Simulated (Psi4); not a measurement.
# GeH3 (SMILES [GeH3]) at UOMP2/def2-TZVPP (density fitting for correlation)

Aim: the energy change on altering one bond length of GeH3 at UOMP2/def2-TZVPP (density fitting for correlation), from 2 runs. 

The calculation is run with Psi4 1.11.

3 further runs of the same task are left out: 1 that didn't finish, 2 set aside as unsound or not needed. Runs told in other sessions of the task aren't counted.

**1. The structure to begin with**

GeH3 has 4 atoms, charge 0, and is taken as a doublet. As SMILES, `[GeH3]`. The coordinates come from a PBE0-D4/def2-TZVP relaxation.

Bond lengths: Ge1–H2 1.539 Å, Ge1–H3 1.539 Å, Ge1–H4 1.539 Å. Angles: H2–Ge1–H3 111.1°, H2–Ge1–H4 111.1°, H3–Ge1–H4 111.1°.

**2. The energy at UOMP2/def2-TZVPP (density fitting for correlation)**

calc.inp

```
memory 2200 mb

molecule {
  0 2
  Ge     0.214600    -0.125900    -0.249400
  H      1.055000     0.109600     1.018300
  H     -0.882800    -1.175900    -0.000100
  H     -0.386800     1.192200    -0.768800
  symmetry c1
}

set basis def2-TZVPP
set reference uhf
set puream true
set e_convergence 1e-09
set d_convergence 1e-08
set scf_type pk
set num_frozen_docc 9
set maxiter 100

e_tot, wfn = energy("omp2", return_wfn=True)
```

On the command line:

```
$ psi4 -n 1 calc.inp calc.out
```

calc.out:

```text
[...]
  Running in c1 symmetry.
[...]
  Nuclear repulsion =   33.632092845179443
[...]
  Multiplicity = 2
[...]
  Nalpha       = 18
  Nbeta        = 17
[...]
    Number of basis functions: 90
[...]
   @UHF iter   1: -2075.78816300167955   -2.88344e+00   3.04600e-02 ADIIS/DIIS
[...]
   @UHF iter  13: -2077.06889122521898   -7.27596e-12   3.14267e-09 DIIS
[...]
   @S^2 Observed:                7.548424831E-01
[...]
    Orbital Energies [Eh]
    ---------------------
    Alpha Occupied:
       1A   -405.233936     2A    -52.141586     3A    -46.231310
       4A    -46.228081     5A    -46.228081     6A     -7.186670
       7A     -5.166565     8A     -5.158852     9A     -5.158852
      10A     -1.634819    11A     -1.634081    12A     -1.634080
      13A     -1.630014    14A     -1.630013    15A     -0.736486
      16A     -0.480170    17A     -0.480166    18A     -0.330116
    Alpha Virtual:
      19A      0.143900    20A      0.154952    21A      0.154953
      22A      0.252413    23A      0.286288    24A      0.286289
      25A      0.301886    26A      0.301886    27A      0.415656
[...]
  @UHF Final Energy: -2077.06889122521898
   => Energetics <=
    Nuclear Repulsion Energy =             33.6320928451794430
    One-Electron Energy =               -2963.9917556280720419
    Two-Electron Energy =                 853.2907715576736791
    Total Energy =                      -2077.0688912252189766
  UHF NO Occupations:
  HONO-2 :   16  A 1.9997328
  HONO-1 :   17  A 1.9981769
  HONO-0 :   18  A 1.0000000
  LUNO+0 :   19  A 0.0018231
  LUNO+1 :   20  A 0.0002672
[...]
 Multipole Moments:
 ------------------------------------------------------------------------------------
     Multipole            Electronic (a.u.)      Nuclear  (a.u.)        Total (a.u.)
 ------------------------------------------------------------------------------------
 L = 1.  Multiply by 2.5417464519 to convert [e a0] to [Debye]
 Dipole X            :          0.8964711           -0.8784999            0.0179711
 Dipole Y            :         -0.5259131            0.5153921           -0.0105210
 Dipole Z            :         -1.0418205            1.0209594           -0.0208611
 Magnitude           :                                                    0.0294761
[...]
	Warning: cc_lambda option is changed to TRUE
	For this residual convergence, default PCG convergence is:     1.00e-07
[...]
	DF-SCS-MP2 Total Energy (a.u.)     : -2077.31204722842722
	DF-SOS-MP2 Total Energy (a.u.)     : -2077.30851673700181
[...]
	DF-SCS-OMP2 Total Energy (a.u.)    : -2077.31697610935180
	DF-SOS-OMP2 Total Energy (a.u.)    : -2077.29229641867551
	DF-SCS(N)-OMP2 Total Energy (a.u.) : -2077.19333292769306
[...]
	DF-OMP2 Total Energy (a.u.)        : -2077.32812344863578
[...]
```

It took 88 s on 1 thread of AMD EPYC 7R32 (Zen 2), shared host; peak memory 0.35 GiB.

**3. The distorted shape, same level**

input.json

```json
{
 "schema_name": "qcschema_input",
 "schema_version": 1,
 "molecule": {
  "schema_name": "qcschema_molecule",
  "schema_version": 2,
  "symbols": ["Ge", "H", "H", "H"],
  "geometry": [0.57602821, -0.61158907, -0.32405024, 2.16415404, -0.16655857, 2.07155557, -1.49775724, -2.5958015, 0.14705849, -0.73094607, 2.25293149, -1.45282144],
  "molecular_charge": 0,
  "molecular_multiplicity": 2,
  "fix_symmetry": "c1"
 },
 "driver": "energy",
 "model": {
  "method": "omp2",
  "basis": "def2-TZVPP"
 },
 "keywords": {
  "reference": "uhf",
  "puream": true,
  "e_convergence": 1e-09,
  "d_convergence": 1e-08,
  "scf_type": "pk",
  "num_frozen_docc": 9,
  "maxiter": 100
 }
}
```

On the command line:

```
$ psi4 --qcschema input.json -n 1 --memory 2200MB
```

stdout:

```text
[...]
  Running in c1 symmetry.
[...]
  Nuclear repulsion =   32.167327858341771
[...]
  Multiplicity = 2
[...]
  Nalpha       = 18
  Nbeta        = 17
[...]
    Number of basis functions: 90
[...]
   @UHF iter   1: -2075.73730389435650   -2.96677e+00   3.05445e-02 ADIIS/DIIS
[...]
   @UHF iter  15: -2077.05573007768999   -1.36424e-12   4.72044e-09 DIIS
[...]
   @S^2 Observed:                7.545060855E-01
[...]
    Orbital Energies [Eh]
    ---------------------
    Alpha Occupied:
       1A   -405.245401     2A    -52.151850     3A    -46.241493
       4A    -46.238644     5A    -46.238254     6A     -7.196145
       7A     -5.175824     8A     -5.168100     9A     -5.168082
      10A     -1.644283    11A     -1.643253    12A     -1.642951
      13A     -1.639865    14A     -1.638969    15A     -0.725890
      16A     -0.486050    17A     -0.453832    18A     -0.333351
    Alpha Virtual:
      19A      0.117197    20A      0.148899    21A      0.153486
      22A      0.253242    23A      0.285387    24A      0.285662
      25A      0.299099    26A      0.304523    27A      0.412555
[...]
  @UHF Final Energy: -2077.05573007768999
   => Energetics <=
    Nuclear Repulsion Energy =             32.1673278583417712
    One-Electron Energy =               -2960.8292501182663727
    Two-Electron Energy =                 851.6061921822347358
    Total Energy =                      -2077.0557300776899865
  UHF NO Occupations:
  HONO-2 :   16  A 1.9997852
  HONO-1 :   17  A 1.9982363
  HONO-0 :   18  A 1.0000000
  LUNO+0 :   19  A 0.0017637
  LUNO+1 :   20  A 0.0002148
[...]
 Multipole Moments:
 ------------------------------------------------------------------------------------
     Multipole            Electronic (a.u.)      Nuclear  (a.u.)        Total (a.u.)
 ------------------------------------------------------------------------------------
 L = 1.  Multiply by 2.5417464519 to convert [e a0] to [Debye]
 Dipole X            :          1.0520449           -0.9708335            0.0812114
 Dipole Y            :         -0.8821427            0.7177612           -0.1643815
 Dipole Z            :         -0.8882006            0.9412148            0.0530142
 Magnitude           :                                                    0.1908588
[...]
	Warning: cc_lambda option is changed to TRUE
	For this residual convergence, default PCG convergence is:     1.00e-07
[...]
	DF-SCS-MP2 Total Energy (a.u.)     : -2077.29834243005826
	DF-SOS-MP2 Total Energy (a.u.)     : -2077.29515817973015
[...]
	DF-SCS-OMP2 Total Energy (a.u.)    : -2077.30330960748506
	DF-SOS-OMP2 Total Energy (a.u.)    : -2077.27908445724734
	DF-SCS(N)-OMP2 Total Energy (a.u.) : -2077.17770797715593
[...]
	DF-OMP2 Total Energy (a.u.)        : -2077.31354569551650
[...]
```

The result, in JSON:

```text
{
 "driver": "energy",
 "model": {
  "method": "omp2",
  "basis": "def2-TZVPP"
 },
 "success": true,
 "return_result": -2077.3135456955165,
 "properties": {
  "calcinfo_nbasis": 90,
  "calcinfo_nmo": 90,
  "calcinfo_nalpha": 18,
  "calcinfo_nbeta": 17,
  "calcinfo_natom": 4,
  "nuclear_repulsion_energy": 32.16732785834177,
  "return_energy": -2077.3135456955165,
  "scf_one_electron_energy": -2960.8292501182664,
  "scf_two_electron_energy": 851.6061921822347,
  "scf_dipole_moment": [0.08121144407199687, -0.16438147694319172, 0.053014225834698836],
  "scf_total_energy": -2077.05573007769,
  "scf_iterations": 15,
  "mp2_same_spin_correlation_energy": -0.06480538991698556,
  "mp2_opposite_spin_correlation_energy": -0.18417546310770305,
  "mp2_singles_energy": 0.0,
  "mp2_doubles_energy": -0.2489808530246886,
  "mp2_correlation_energy": -0.24898085302447726,
  "mp2_total_energy": -2077.3047109307145
 }
}
```

Wall time 91 s (1 thread of AMD EPYC 7R32 (Zen 2), shared host); peak memory 0.35 GiB.

**4. What came out**

At UOMP2/def2-TZVPP (density fitting for correlation), 9 core orbitals frozen:

| quantity | value |
| --- | --- |
| first shape: total energy | -2077.32812 Eh |
| first shape: HOMO energy (Hartree–Fock orbitals) (highest over α and β) | -8.98 eV |
| first shape: LUMO energy (Hartree–Fock orbitals) (lowest over α and β) | 1.09 eV |
| first shape: correlation energy (9 core orbitals frozen) | -259.2 mEh |
| first shape: ⟨S²⟩ of the reference determinant | 0.755 |
| distorted shape: total energy | -2077.31355 Eh |
| distorted shape: HOMO energy (Hartree–Fock orbitals) (highest over α and β) | -9.07 eV |
| distorted shape: LUMO energy (Hartree–Fock orbitals) (lowest over α and β) | 0.93 eV |
| distorted shape: correlation energy (9 core orbitals frozen) | -257.8 mEh |
| distorted shape: ⟨S²⟩ of the reference determinant | 0.755 |
| energy change with the Ge1–H4 bond stretched from 1.539 to 1.770 Å | 0.397 eV |

**Reading.** With the Ge1–H4 bond stretched from 1.539 to 1.770 Å the energy rises by 0.40 eV (38.3 kJ/mol). The first shape isn't relaxed at this level, so the change isn't measured from a minimum.
